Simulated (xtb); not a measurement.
# AlPNH4OF (SMILES [NH2][Al]([F])[PH]O): levels of theory compared

We compute a comparison of 3 runs (GFN2-xTB, GFN0-xTB, GFN1-xTB) of AlPNH4OF. 

The calculation is run with xtb 6.7.1.

2 further runs of the same task are left out: 2 set aside as unsound or not needed.

**1. Starting point**

AlPNH4OF has 9 atoms, charge 0, and is taken as a singlet. As SMILES, `[NH2][Al]([F])[PH]O`. Geometry: relaxed at PBE0-D4/def2-TZVP. This is one conformer, not always the lowest.

Bond lengths: N1–Al2 1.755 Å, Al2–F3 1.652 Å, Al2–P4 2.334 Å, P4–O5 1.677 Å, N1–H6 1.007 Å, N1–H7 1.006 Å, P4–H8 1.430 Å, O5–H9 0.960 Å. Angles: N1–Al2–F3 119.8°, N1–Al2–P4 121.0°, F3–Al2–P4 119.0°, Al2–P4–O5 96.2°, Al2–N1–H6 122.5°, Al2–N1–H7 126.3°, Al2–P4–H8 92.8°, O5–P4–H8 100.3°, P4–O5–H9 109.0°, H6–N1–H7 111.1°.

**2. Energy and gradient at GFN2-xTB (run 1)**

xtb.inp

```
$chrg 0
$spin 0
$end
```

struc.xyz

```xyz
9

N      1.48920     1.00460    -0.18580
Al     0.88240    -0.57290     0.28520
F      1.90530    -1.67740     0.96600
P     -1.32270    -1.19610    -0.15840
O     -1.88990     0.35110    -0.47150
H      0.89390     1.72270    -0.56590
H      2.43170     1.33890    -0.07240
H     -1.64320    -1.31020     1.23030
H     -2.65810     0.29300    -1.04460
```

Run with:

```console
$ xtb struc.xyz --json --gfn 2 --grad -I xtb.inp > run.log 2> xtb.err
```

The program printed:

```text
* xtb version 6.7.1
[...]
          :  # basis functions                  36          :
[...]
          :  # electrons                        30          :
[...]
          :  Hamiltonian                  GFN2-xTB          :
[...]
          :  net charge                          0          :
          :  unpaired electrons                  0          :
[...]
   *** convergence criteria satisfied after 13 iterations ***
[...]
         ::                     SUMMARY                     ::
         :::::::::::::::::::::::::::::::::::::::::::::::::::::
         :: total energy             -17.475631017238 Eh    ::
         :: gradient norm              0.014218593254 Eh/a0 ::
         :: HOMO-LUMO gap              3.608360085621 eV    ::
         ::.................................................::
         :: SCC energy               -17.581989344449 Eh    ::
         :: -> isotropic ES            0.077863599788 Eh    ::
         :: -> anisotropic ES         -0.003209337112 Eh    ::
         :: -> anisotropic XC          0.003299981671 Eh    ::
         :: -> dispersion             -0.004736824640 Eh    ::
         :: repulsion energy           0.106358327211 Eh    ::
         :: add. restraining           0.000000000000 Eh    ::
         :: total charge               0.000000000000 e     ::
         :::::::::::::::::::::::::::::::::::::::::::::::::::::
[...]
        15        2.0000           -0.3696494             -10.0587 (HOMO)
        16                         -0.2370446              -6.4503 (LUMO)
[...]
     #   Z          covCN         q      C6AA      α(0)
     1   7 N        2.505    -0.420    30.997     8.268
     2  13 Al       2.348     0.392   103.396    21.507
     3   9 F        0.672    -0.287    12.189     4.121
     4  15 P        2.718     0.041   159.115    22.707
     5   8 O        1.613    -0.435    21.553     6.266
     6   1 H        0.862     0.177     1.232     1.739
     7   1 H        0.861     0.179     1.219     1.730
     8   1 H        0.975     0.040     2.448     2.445
     9   1 H        0.854     0.314     0.674     1.287
[...]
     #   Z sym  total        # sym  WBO       # sym  WBO       # sym  WBO
 ---------------------------------------------------------------------------
     1   7 N    3.249 --     2 Al   1.294     6 H    0.926     7 H    0.918
     2  13 Al   3.750 --     1 N    1.294     3 F    1.199     4 P    1.052
     3   9 F    1.265 --     2 Al   1.199
     4  15 P    3.339 --     5 O    1.244     2 Al   1.052     8 H    0.899
     5   8 O    2.190 --     4 P    1.244     9 H    0.881
     6   1 H    0.969 --     1 N    0.926
     7   1 H    0.968 --     1 N    0.918
     8   1 H    0.998 --     4 P    0.899
     9   1 H    0.901 --     5 O    0.881
 ---------------------------------------------------------------------------
[...]
molecular dipole:
                 x           y           z       tot (Debye)
 q only:       -0.690       0.410      -0.531
   full:       -0.730       0.730      -0.420       2.832
molecular quadrupole (traceless):
[...]
          | TOTAL ENERGY              -17.475631017238 Eh   |
          | GRADIENT NORM               0.014218593254 Eh/α |
          | HOMO-LUMO GAP               3.608360085621 eV   |
           -------------------------------------------------
[...]
```

Standard error:

```text
normal termination of xtb
```

Wall time 0.085 s (1 thread of Intel Xeon Platinum 8259CL at 2.50GHz (Skylake/Cascade Lake), shared host).

**3. Energy and forces at GFN0-xTB (run 2)**

xtb.inp is that of step 2.

coord

```
$coord
      2.814180144793      1.898418864799     -0.351111113955  n
      1.667494332370     -1.082624096798      0.538949890743  al
      3.600495185249     -3.169826601447      1.825475436388  f
     -2.499540745043     -2.260301417665     -0.299332618141  p
     -3.571393402930      0.663482842356     -0.891005867761  o
      1.689226182803      3.255431194893     -1.069396013926  h
      4.595247017252      2.530154308261     -0.136816171423  h
     -3.105197967985     -2.475919168485      2.324930051127  h
     -5.023081011868      0.553689754515     -1.974007909784  h
$end
```

Run with:

```console
$ xtb --input xtb.inp --gfn 0 --grad -- coord > out.txt 2> xtb.err
```

The program printed:

```text
* xtb version 6.7.1
[...]
          :  # basis functions                  40          :
[...]
          :  # electrons                        30          :
[...]
 Zeroth order Hamiltonian       ...        0 min,  0.000 sec ( 10.264%)
[...]
         ::                     SUMMARY                     ::
         :::::::::::::::::::::::::::::::::::::::::::::::::::::
         :: total energy             -16.021276772362 Eh    ::
         :: gradient norm              0.044661803043 Eh/a0 ::
         :: HOMO-LUMO gap              2.914387886055 eV    ::
         ::.................................................::
         :: H0 energy                -15.959860276163 Eh    ::
         :: repulsion energy           0.112914444501 Eh    ::
         :: electrostat energy        -0.172199588541 Eh    ::
         :: -> Gsolv                   0.000000000000 Eh    ::
         ::    -> Gsasa                0.000000000000 Eh    ::
         ::    -> Gshift               0.000000000000 Eh    ::
         :: dispersion energy         -0.002131352160 Eh    ::
         :: short-range corr.         -0.000000000000 Eh    ::
         :: add. restraining           0.000000000000 Eh    ::
         :: total charge               0.000000000000 e     ::
         :::::::::::::::::::::::::::::::::::::::::::::::::::::
[...]
        15        2.0000           -0.3784710             -10.2987 (HOMO)
        16                         -0.2713692              -7.3843 (LUMO)
[...]
     #   Z          covCN         q      C6AA      α(0)
     1   7 n        2.505    -1.131    58.054    11.404
     2  13 al       2.348     0.458   145.681    24.340
     3   9 f        0.672    -0.231    11.630     3.930
     4  15 p        2.718     0.169   157.127    22.507
     5   8 o        1.613    -0.528    23.343     6.534
     6   1 h        0.862     0.447     0.403     0.994
     7   1 h        0.861     0.442     0.410     1.003
     8   1 h        0.975     0.059     2.209     2.323
     9   1 h        0.854     0.316     0.669     1.282
[...]
     #   Z sym  total        # sym  WBO       # sym  WBO       # sym  WBO
 ---------------------------------------------------------------------------
     1   7 n    2.877 --     7 h    0.957     6 h    0.948     2 al   0.903
     2  13 al   2.938 --     4 p    1.025     1 n    0.903     3 f    0.883
     3   9 f    0.934 --     2 al   0.883
     4  15 p    3.285 --     5 o    1.262     2 al   1.025     8 h    0.897
     5   8 o    2.265 --     4 p    1.262     9 h    0.964
     6   1 h    0.971 --     1 n    0.948
     7   1 h    0.971 --     1 n    0.957
     8   1 h    0.988 --     4 p    0.897
     9   1 h    0.993 --     5 o    0.964
 ---------------------------------------------------------------------------
[...]
          | TOTAL ENERGY              -16.021276772362 Eh   |
          | GRADIENT NORM               0.044661803043 Eh/α |
          | HOMO-LUMO GAP               2.914387886055 eV   |
           -------------------------------------------------
[...]
```

Standard error:

```text
normal termination of xtb
```

It took 0.048 s on 1 thread of Intel Xeon Platinum 8259CL at 2.50GHz (Skylake/Cascade Lake), shared host.

**4. Energy and forces at GFN1-xTB (run 3)**

xcontrol

```
$chrg 0
$spin 0
$end
```

start.xyz

```xyz
9
start
N      1.489200     1.004600    -0.185800
Al     0.882400    -0.572900     0.285200
F      1.905300    -1.677400     0.966000
P     -1.322700    -1.196100    -0.158400
O     -1.889900     0.351100    -0.471500
H      0.893900     1.722700    -0.565900
H      2.431700     1.338900    -0.072400
H     -1.643200    -1.310200     1.230300
H     -2.658100     0.293000    -1.044600
```

Run with:

```console
$ xtb start.xyz --grad -I xcontrol --json --gfn 1 --parallel 1 > xtb.out 2> xtb.err
```

The program printed:

```text
* xtb version 6.7.1
[...]
          :  # basis functions                  40          :
[...]
          :  # electrons                        30          :
[...]
          :  Hamiltonian                  GFN1-xTB          :
[...]
          :  net charge                          0          :
          :  unpaired electrons                  0          :
[...]
   *** convergence criteria satisfied after 11 iterations ***
[...]
         ::                     SUMMARY                     ::
         :::::::::::::::::::::::::::::::::::::::::::::::::::::
         :: total energy             -19.258746202834 Eh    ::
         :: gradient norm              0.041783113389 Eh/a0 ::
         :: HOMO-LUMO gap              3.853496633633 eV    ::
         ::.................................................::
         :: SCC energy               -19.352566232402 Eh    ::
         :: -> electrostatic           0.085337236602 Eh    ::
         :: repulsion energy           0.096564557065 Eh    ::
         :: dispersion energy         -0.002744527497 Eh    ::
         :: halogen bond corr.         0.000000000000 Eh    ::
         :: add. restraining           0.000000000000 Eh    ::
         :: total charge               0.000000000000 e     ::
         :::::::::::::::::::::::::::::::::::::::::::::::::::::
[...]
        15        2.0000           -0.3882657             -10.5652 (HOMO)
        16                         -0.2466523              -6.7118 (LUMO)
[...]
     #   Z sym  total        # sym  WBO       # sym  WBO       # sym  WBO
 ---------------------------------------------------------------------------
     1   7 N    3.080 --     2 Al   1.123     7 H    0.904     6 H    0.900
                             4 P    0.116
     2  13 Al   3.361 --     1 N    1.123     4 P    1.027     3 F    1.018
     3   9 F    1.109 --     2 Al   1.018
     4  15 P    3.459 --     5 O    1.294     2 Al   1.027     8 H    0.924
                             1 N    0.116
     5   8 O    2.218 --     4 P    1.294     9 H    0.840
     6   1 H    0.955 --     1 N    0.900
     7   1 H    0.952 --     1 N    0.904
     8   1 H    1.000 --     4 P    0.924
     9   1 H    0.885 --     5 O    0.840
 ---------------------------------------------------------------------------
[...]
          | TOTAL ENERGY              -19.258746202834 Eh   |
          | GRADIENT NORM               0.041783113389 Eh/α |
          | HOMO-LUMO GAP               3.853496633633 eV   |
           -------------------------------------------------
[...]
```

Standard error:

```text
normal termination of xtb
```

Wall time 0.052 s (1 thread of Intel Xeon Platinum 8259CL at 2.50GHz (Skylake/Cascade Lake), shared host).

**5. The series**

| run | level | energy (Eh) | dipole moment (D) | HOMO energy (eV) | LUMO energy (eV) | wall time |
| --- | --- | --- | --- | --- | --- | --- |
| 1 | GFN2-xTB | -17.475631 | 2.83 | -10.06 | -6.45 | 0.085 s |
| 2 | GFN0-xTB | -16.021277 | 3.17 | -10.30 | -7.38 | 0.048 s |
| 3 | GFN1-xTB | -19.258746 | 3.90 | -10.57 | -6.71 | 0.052 s |

**6. What came out**

```
                       quantity         value
            run 3: total energy  -19.25875 Eh
           run 3: dipole moment        3.90 D
             run 3: HOMO energy     -10.57 eV
             run 3: LUMO energy      -6.71 eV
           run 3: HOMO–LUMO gap       3.85 eV
       run 3: dispersion energy  -7.21 kJ/mol
run 3: largest force on an atom    1.677 eV/Å
```

The dipole moment (its size) runs from 2.83 D (GFN2-xTB) to 3.90 D (GFN1-xTB). The HOMO–LUMO gap runs from 2.91 eV (GFN0-xTB) to 3.85 eV (GFN1-xTB). Force-field and semi-empirical energies have zeros of their own, so their totals don't compare. All runs together took 0.18 s, the longest 0.085 s.
